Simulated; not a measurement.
# TlHgClO2 (partly substituted structure): how the settings move a single-point run, part 2 of 2

How sensitive is a single-point run of TlHgClO2 (partly substituted structure) to its settings? A reference run comes first, then four runs with altered input.

Reference level DFT PBE, plane waves, PAW, scalar-relativistic, no spin polarisation.

**6. Changed: eigensolver.kind davidson, ecutwfc 300 eV, basis.precision f64**

input.yaml reads:

```yaml
crystal:
  lattice:
    - [-5.71072, -0.009736, 0.103813]
    - [-0.009646, -5.393208, -0.080166]
    - [2.740745, 0.094201, 6.069077]
  atoms:
    - { symbol: Tl, position: [0.384291, 0.739048, 0.771143] }
    - { symbol: Tl, position: [0.610639, 0.249298, 0.238194] }
    - { symbol: Hg, position: [0.082706, 0.747255, 0.178315] }
    - { symbol: Hg, position: [0.906699, 0.260232, 0.816667] }
    - { symbol: Cl, position: [0.764825, 0.742634, 0.512687] }
    - { symbol: Cl, position: [0.249059, 0.243693, 0.503109] }
    - { symbol: O, position: [0.769701, 0.99286, 0.004279] }
    - { symbol: O, position: [0.235309, 0.501659, 0.98156] }
    - { symbol: O, position: [0.239331, 0.005975, 0.998391] }
    - { symbol: O, position: [0.757147, 0.48838, 0.002422] }
kpoints:
  mp_grid: { grid: [4, 4, 3], shift: [0.0, 0.5, 0.0] }
magnetization:
  spin_polarized: false
scf:
  occupations: { method: fermi_dirac }
  eigensolver: { kind: davidson }
hamiltonian:
  pseudopotentials: { kind: paw }
  xc: pbe
basis:
  ecutwfc: "300 eV"
  precision: f64
output:
  forces: true
  stress: true
  eigenvalues: true
  write_density: true
  write_potential: true
  elf: true
  volumetric_format: npy
```

Started as:

```bash
> dft run input.yaml --threads 1 --pin off --max-ram 2560MiB --backend cpu --events-out ev --progress --plain --runs-dir out
```

Output:

```text
Warning: basis.ecutwfc = 300 eV is below the records' recommended 420 eV, and the density's cutoff is lower with it unless basis.ecutrho_ratio is high enough to keep the records' density cutoff: compare with a run at a higher cutoff
Warning: RAYON_NUM_THREADS=1 ignored (pool sized by the plan → 1); use --threads N
Engine: dft, aarch64-unknown-linux-gnu
Pseudopotentials: kind: paw
Pseudopotential: Tl, paw, valence charge 13, recommended cutoff 420 eV (normal), Tl.paw
Pseudopotential: Hg, paw, valence charge 20, recommended cutoff 420 eV (normal), Hg.paw
Pseudopotential: Cl, paw, valence charge 7, recommended cutoff 420 eV (normal), Cl.paw
Pseudopotential: O, paw, valence charge 6, recommended cutoff 420 eV (normal), O.paw
Functional definition: PBE
  parameter kappa = 0.804
  parameter beta = 0.06672455060314922
  exchange = pbe_x(kappa = kappa, mu = beta*pi^2/3)
  correlation = pbe_c(beta = beta)
Crystal: 10 atoms, lattice volume = 188.415 Å³
Basis set: ecut = 300 eV, 2215 PW (Γ), exchange–correlation on 72×64×80 points (8 copies of the dense FFT grid, shifted against one another)
Bands: 63, of which v1, the nominal top of the filled ones, is band 52 counted from 1 (51 counted from 0)
Symmetry: 1 space group operations
Space group: P1 (ITA 1), of the structure as read, at distance tolerance 5.7e-5 Å
k-points: 24 of 48 (time reversal used)
Non-local potential: Tl, projectors of the file, l = 0: 2, l = 1: 2, l = 2: 2, l = 3: 1
Non-local potential: Hg, projectors of the file, l = 0: 3, l = 1: 2, l = 2: 2, l = 3: 1
Non-local potential: Cl, projectors of the file, l = 0: 2, l = 1: 2, l = 2: 2
Non-local potential: O, projectors of the file, l = 0: 2, l = 1: 2, l = 2: 1
PAW form: soft (Blöchl's): semilocal exchange-correlation on the pseudo side does not see the compensation charge
PAW one-centre angular grid: Tl, 590 points (default); XC on 64 Gauss nodes
PAW one-centre angular grid: Hg, 590 points (default); XC on 64 Gauss nodes
PAW one-centre angular grid: Cl, 110 points (default); XC on 64 Gauss nodes
PAW one-centre angular grid: O, 110 points (default); XC on 64 Gauss nodes
Initial density: superposition of atomic densities (neutral atoms: chi_scale 0, normalization atom), corrected by the library's trained network
Initial wavefunctions: pseudopotential atomic-orbital guess
Functional: x = pbe(κ = 0.804, μ = 0.2195149727645171), c = pbe(β = 0.06672455060314922)
SCF iter   1: F=—  HF=-54933.058904 eV  |F-HF|=—  |Δ(HF+E_count)|=         —  Δρ=1.54e-2  dr2=1.84e-1  ethr=1.77e-3  ⟨swp⟩=9.4  Hψ=6144  notcnv=0
preconditioner: auto → LDOS  [metal: Δε(μ)=0.035 eV  Ē_g=11.587 eV  σ=0.100 eV  W_gap=0.09  n_scr=46 (ndim 8)  ℏωp=25.4 eV  f_vac=0.014  D(μ)=5.67/eV (n_scr^D=40)  β→1.0]
SCF iter   2: F=—  HF=-54933.059244 eV  |F-HF|=—  |Δ(HF+E_count)|=   3.40e-4  Δρ=7.13e-3  dr2=5.98e-2  ethr=1.77e-4  ⟨swp⟩=3.7  Hψ=3951  notcnv=0  defer=10
iter 3 solved again at ethr=9.77e-7 eV; its pass at ethr=5.75e-5 eV (dr2=1.02e-3 eV) is discarded
SCF iter   3: F=—  HF=-54933.044337 eV  |F-HF|=—  |Δ(HF+E_count)|=   1.49e-2  Δρ=7.81e-4  dr2=1.14e-3  ethr=9.77e-7  ⟨swp⟩=4.0  Hψ=6727  notcnv=0
SCF iter   4: F=—  HF=-54933.044274 eV  |F-HF|=—  |Δ(HF+E_count)|=   6.24e-5  Δρ=3.55e-4  dr2=2.49e-4  ethr=9.77e-7  ⟨swp⟩=3.6  Hψ=3268  notcnv=0
SCF iter   5: F=—  HF=-54933.044251 eV  |F-HF|=—  |Δ(HF+E_count)|=   2.36e-5  Δρ=1.56e-4  dr2=5.43e-5  ethr=2.39e-7  ⟨swp⟩=3.0  Hψ=3080  notcnv=0
SCF iter   6: F=—  HF=-54933.044278 eV  |F-HF|=—  |Δ(HF+E_count)|=   2.72e-5  Δρ=3.76e-5  dr2=3.28e-6  ethr=5.22e-8  ⟨swp⟩=3.0  Hψ=3283  notcnv=0
SCF iter   7: F=—  HF=-54933.044278 eV  |F-HF|=—  |Δ(HF+E_count)|=   3.29e-7  Δρ=9.31e-6  dr2=3.15e-7  ethr=3.15e-9  ⟨swp⟩=3.0  Hψ=3167  notcnv=0
SCF iter   8: F=-54933.044278 eV  HF=-54933.044278 eV  |F-HF|=2.40e-8  |Δ(HF+E_count)|=   4.96e-8  Δρ=3.07e-6  dr2=3.27e-8  ethr=3.03e-10  ⟨swp⟩=3.9  Hψ=3365  notcnv=0
SCF 1 converged in 8 iterations: F = -54933.044278 eV  dr2 = 3.27e-8
  Residual-converged pass: ⟨swp⟩=6.0  Hψ=6736  notcnv=0  max |occ|·‖R‖ = 9.1e-9 eV (tolerance 1.0e-8 eV)  dr2=3.40e-8  dr2_onsite=1.97e-9  max |Δocc| = 1.3e-10
SCF converged after 8 iterations
Free energy (F): -54933.044278 eV
Harris-Foulkes:  -54933.044278 eV  (|F-HF|=2.40e-8)
Internal energy: -54932.856768 eV  (E = F + TS)
E sigma→0 (E₀):  -54932.950523 eV
Entropy (-TS):   -0.187510 eV (-18.751 meV/atom)
Fermi energy:    7.506690 eV
--- Per-component energies (eV) ---
  E_band       = -1016.105048
  E_kinetic    = 2899.714910
  E_local      = -10850.055811  (includes V_loc(G=0)·N_el)
  E_nonlocal   = 1022.096078
  E_hartree    = 4449.195260
  E_xc         = -1401.316095
  E_vxc        = -1416.446888  (∫ρ·V_xc dr)
  E_paw        = -42170.262137  (= ΣΔE_a)
  E_vpaw       = -1569.854015  (= ΣTr[D̂ρ^β])
  E_aug_tail   = 0.040521  (compensation charges beyond the density's cutoff)
  E_ewald      = -8882.269494
  E_smearing   = -0.187510  (= −TS)
  E_closure    = 0.000000  (closes the sum)
  Σ components = -54933.044278   (vs F -54933.044278, Δ=0.00e0)
--- Forces (eV/Å), atoms counted from 1 ---
  atom   1  Tl    -0.16018655    -0.19482220     1.35979537
  atom   2  Tl    -0.00359047     0.08392014    -1.41544318
  atom   3  Hg    -0.16386290    -0.19553931    -0.44309056
  atom   4  Hg    -0.26644889     0.99120442     0.18537718
  atom   5  Cl     0.07342183     0.00253003    -0.21638883
  atom   6  Cl    -0.08580752    -0.01759302     0.02136971
  atom   7  O      1.35777579    -0.11983747    -0.25069759
  atom   8  O     -1.06694042    -0.11318874     0.23758273
  atom   9  O     -1.04408645     0.04755583     0.17237810
  atom  10  O      1.35971614    -0.48422316     0.34921204
  max |Σ_I F_I| component: 9.50e-5 eV/Å
--- Stress (GPa, compression-positive) ---
        1.832580      -0.690411       0.148037
       -0.690410       3.595415      -0.550983
        0.148037      -0.550983      -4.509148
  P = ⅓ Tr σ = 0.3063 GPa (3.063 kbar)
--- Band table (eV; the first three rows and the last of 24) ---
  k-point 0: bands = ["-106.1053", "-106.0876", "-54.5914", "-54.5574", "-54.5563", "-54.5446", "-54.5342", "-54.5256", "-10.1605", "-9.5793", "-9.4060", "-9.0151", "-6.8465", "-6.6336", "-2.7402", "-2.7141", "-2.6866", "-2.6793", "-2.6577", "-2.5939", "-2.5787", "-2.5416", "-2.5066", "-2.4627", "0.8809", "1.0751", "1.1381", "1.2199", "1.3012", "1.6441", "1.9705", "2.0863", "2.1201", "2.2189", "2.7885", "2.9087", "3.1500", "3.9353", "4.4085", "4.5385", "4.9472", "5.2944", "5.3563", "5.4452", "5.6112", "5.8093", "5.8920", "6.0312", "6.6895", "6.9087", "7.0028", "7.0781", "7.4797", "7.8112", "9.8171", "10.4976", "12.1497", "12.6889", "13.6477", "14.3453", "15.0977", "15.2544", "15.4583"]
  k-point 1: bands = ["-106.1053", "-106.0876", "-54.5916", "-54.5573", "-54.5562", "-54.5448", "-54.5339", "-54.5256", "-10.1531", "-9.5795", "-9.4055", "-9.0154", "-6.8698", "-6.6338", "-2.7332", "-2.7086", "-2.6886", "-2.6754", "-2.6536", "-2.5971", "-2.5887", "-2.5357", "-2.5163", "-2.4661", "1.0187", "1.1073", "1.1735", "1.2427", "1.3751", "1.6726", "1.9535", "2.0146", "2.1184", "2.2269", "2.6659", "2.7726", "3.1872", "4.0333", "4.1014", "4.3341", "4.8890", "4.9989", "5.3130", "5.3925", "5.7627", "5.8612", "5.9301", "6.6491", "6.7141", "6.9951", "7.1845", "7.4365", "7.4736", "7.8203", "9.1240", "9.9376", "12.9973", "13.3249", "13.5041", "14.5378", "14.7212", "14.9868", "15.3852"]
  k-point 2: bands = ["-106.1053", "-106.0876", "-54.5914", "-54.5573", "-54.5562", "-54.5447", "-54.5339", "-54.5254", "-10.1532", "-9.5794", "-9.4056", "-9.0154", "-6.8684", "-6.6340", "-2.7324", "-2.7084", "-2.6892", "-2.6795", "-2.6586", "-2.5969", "-2.5866", "-2.5320", "-2.5162", "-2.4626", "0.9427", "1.1561", "1.1954", "1.2499", "1.3536", "1.6788", "1.9557", "2.0293", "2.1264", "2.2143", "2.6741", "2.7639", "3.1885", "3.9586", "4.1625", "4.3199", "4.8945", "5.0283", "5.3207", "5.4265", "5.7432", "5.8944", "5.9904", "6.6090", "6.6804", "6.9965", "7.1806", "7.4147", "7.4729", "7.8251", "9.1151", "9.9396", "13.0100", "13.3215", "13.4683", "14.4969", "14.7046", "15.0277", "15.4518"]
  k-point 23: bands = ["-106.1053", "-106.0876", "-54.5913", "-54.5573", "-54.5567", "-54.5447", "-54.5340", "-54.5257", "-9.8098", "-9.6629", "-9.4701", "-9.2966", "-6.7427", "-6.7326", "-2.7087", "-2.6998", "-2.6854", "-2.6794", "-2.6512", "-2.6056", "-2.5454", "-2.5324", "-2.5093", "-2.4965", "1.1373", "1.2004", "1.3263", "1.4075", "1.6039", "1.7182", "1.9427", "1.9879", "2.0878", "2.1871", "2.2198", "2.3869", "3.3073", "3.7282", "4.4881", "4.6003", "4.8116", "4.8909", "5.4474", "5.5119", "5.6691", "5.9645", "6.1497", "6.2468", "6.3673", "6.5385", "6.5922", "6.9419", "8.0285", "8.2833", "9.6621", "10.1224", "12.7226", "12.7665", "14.1342", "14.3649", "14.7576", "15.1264", "16.1025"]
```

It took 75 s on 1 thread of Arm Neoverse N1, shared host; peak memory 0.44 GiB.

Changing the solver, cutoff and arithmetic precision moves the energy by +218.3 meV/atom, and the largest force goes from 1.56 to 1.49 eV/Å. The lower cutoff gives the higher energy: the smaller basis describes the state less well. The log warns that the cutoff is under what these potentials recommend, so the shift is basis error. These settings are too coarse to quote as the system's properties.

**7. Changing settings: chi_scale 0.3**

input.yaml reads:

```yaml
crystal:
  lattice:
    - [-5.71072, -0.009736, 0.103813]
    - [-0.009646, -5.393208, -0.080166]
    - [2.740745, 0.094201, 6.069077]
  atoms:
    - { symbol: Tl, position: [0.384291, 0.739048, 0.771143] }
    - { symbol: Tl, position: [0.610639, 0.249298, 0.238194] }
    - { symbol: Hg, position: [0.082706, 0.747255, 0.178315] }
    - { symbol: Hg, position: [0.906699, 0.260232, 0.816667] }
    - { symbol: Cl, position: [0.764825, 0.742634, 0.512687] }
    - { symbol: Cl, position: [0.249059, 0.243693, 0.503109] }
    - { symbol: O, position: [0.769701, 0.99286, 0.004279] }
    - { symbol: O, position: [0.235309, 0.501659, 0.98156] }
    - { symbol: O, position: [0.239331, 0.005975, 0.998391] }
    - { symbol: O, position: [0.757147, 0.48838, 0.002422] }
kpoints:
  mp_grid: { grid: [4, 4, 3], shift: [0.0, 0.5, 0.0] }
magnetization:
  spin_polarized: false
scf:
  occupations: { method: fermi_dirac }
  initial_density: { chi_scale: 0.3 }
hamiltonian:
  pseudopotentials: { kind: paw }
  xc: pbe
basis:
  ecutwfc: 420
output:
  forces: true
  stress: true
  eigenvalues: true
```

Started as:

```bash
> dft run input.yaml --threads 1 --pin off --max-ram 2560MiB --backend cpu --events-out ev --progress --plain --runs-dir out
```

Output (excerpt; [...] marks lines left out):

```text
Warning: RAYON_NUM_THREADS=1 ignored (pool sized by the plan → 1); use --threads N
[...]
Pseudopotentials: kind: paw
Pseudopotential: Tl, paw, valence charge 13, recommended cutoff 420 eV (normal), Tl.paw
Pseudopotential: Hg, paw, valence charge 20, recommended cutoff 420 eV (normal), Hg.paw
Pseudopotential: Cl, paw, valence charge 7, recommended cutoff 420 eV (normal), Cl.paw
Pseudopotential: O, paw, valence charge 6, recommended cutoff 420 eV (normal), O.paw
Functional definition: PBE
[...]
Crystal: 10 atoms, lattice volume = 188.415 Å³
Basis set: ecut = 420 eV, 3681 PW (Γ), exchange–correlation on 80×80×90 points (8 copies of the dense FFT grid, shifted against one another)
Bands: 63, of which v1, the nominal top of the filled ones, is band 52 counted from 1 (51 counted from 0)
Symmetry: 1 space group operations
Space group: P1 (ITA 1), of the structure as read, at distance tolerance 5.7e-5 Å
[...]
SCF converged after 13 iterations
Free energy (F): -54935.227007 eV
[...]
E sigma→0 (E₀):  -54935.133819 eV
Entropy (-TS):   -0.186377 eV (-18.638 meV/atom)
Fermi energy:    7.505765 eV
[...]
--- Forces (eV/Å), atoms counted from 1 ---
  atom   1  Tl    -0.16648763    -0.20872554     1.44445874
  atom   2  Tl    -0.01844583     0.09475626    -1.50809069
  atom   3  Hg    -0.18899503    -0.19390506    -0.46952083
  atom   4  Hg    -0.27845762     1.05019292     0.19673074
  atom   5  Cl     0.07421375     0.00325817    -0.21700776
  atom   6  Cl    -0.08800499    -0.01675530     0.02030904
  atom   7  O      1.42654989    -0.13299617    -0.26213145
  atom   8  O     -1.09438712    -0.13149026     0.25848944
[...]
--- Stress (GPa, compression-positive) ---
        1.534236      -0.671996       0.154298
       -0.671996       3.461461      -0.566229
        0.154298      -0.566229      -4.844250
  P = ⅓ Tr σ = 0.0505 GPa (0.505 kbar)
--- Band table (eV; the first three rows and the last of 24) ---
[...]
```

Wall time 74 s (1 thread of Arm Neoverse N1, shared host); peak memory 0.54 GiB.

With the changed start the energy agrees within 0.5 meV/atom. Cost: 13 SCF cycles against 7, 74 s against 47 s.

**8. Side by side**

This closing draws on all 2 parts.

| run | ending | energy change | pressure (GPa) | gap (eV) | force (eV/Å) | cycles | time |
| --- | --- | --- | --- | --- | --- | --- | --- |
| reference | converged | 0 | 0.1 | 0.00 | 1.56 | 7 | 47 s |
| 1: chi_scale 0.3, total_charge 1 | converged | not comparable | -1.5 | 0.00 | 1.71 | 13 | 75 s |
| 2: symmetry.detect false, chi_scale 0.1 | converged | 0.0 meV/atom | 0.1 | 0.00 | 1.56 | 10 | 78 s |
| 3: eigensolver.kind davidson, ecutwfc 300 eV, basis.precision f64 | converged | +218.3 meV/atom | 0.3 | 0.00 | 1.49 | 8 | 75 s |
| 4: chi_scale 0.3 | converged | 0.0 meV/atom | 0.1 | 0.00 | 1.56 | 13 | 74 s |

Times don't compare one to one where runs were asked for different outputs or read a saved state (see the inputs); cycles may leave out searches for a lower state.

Residual by cycle in the longest SCF loop of each run; runs are numbered as in the table. The quantity is the density residual dr2, in eV.

```
cycle  reference   run 1   run 2    run 3   run 4
    1     0.0289     490    10.7    0.184     521
    2    0.00615      68    2.24   0.0598    77.3
    3     5.1e-4    17.6     0.2  0.00114    12.5
    4     4.5e-5    6.61  0.0258   2.5e-4    4.35
    5     5.2e-6    1.32  0.0017   5.4e-5   0.631
    6     6.9e-7  0.0711  1.3e-4   3.3e-6  0.0252
    8          -  6.4e-4  3.2e-6   3.3e-8  2.1e-4
    9          -  6.3e-5  5.4e-7        -  3.3e-5
   10          -  1.0e-5  5.5e-8        -  5.4e-6
   11          -  1.9e-6       -        -  7.4e-7
   12          -  3.5e-7       -        -  1.4e-7
   13          -  4.5e-8       -        -  1.5e-8
```

**Reading.** Of the converged runs whose energies compare with the reference's, «eigensolver.kind davidson, ecutwfc 300 eV, basis.precision f64» moves the energy most (+218.3 meV/atom). Run 3 ran under the cutoff that the potentials recommend, as the log warns, so basis error is mixed into its values.

The reference is no final answer either: its mesh is coarse for a cell with so small a gap or none; the cell is far from equilibrium (forces up to 1.6 eV/Å), so its values aren't those of the relaxed material; the structure is made up and not relaxed.
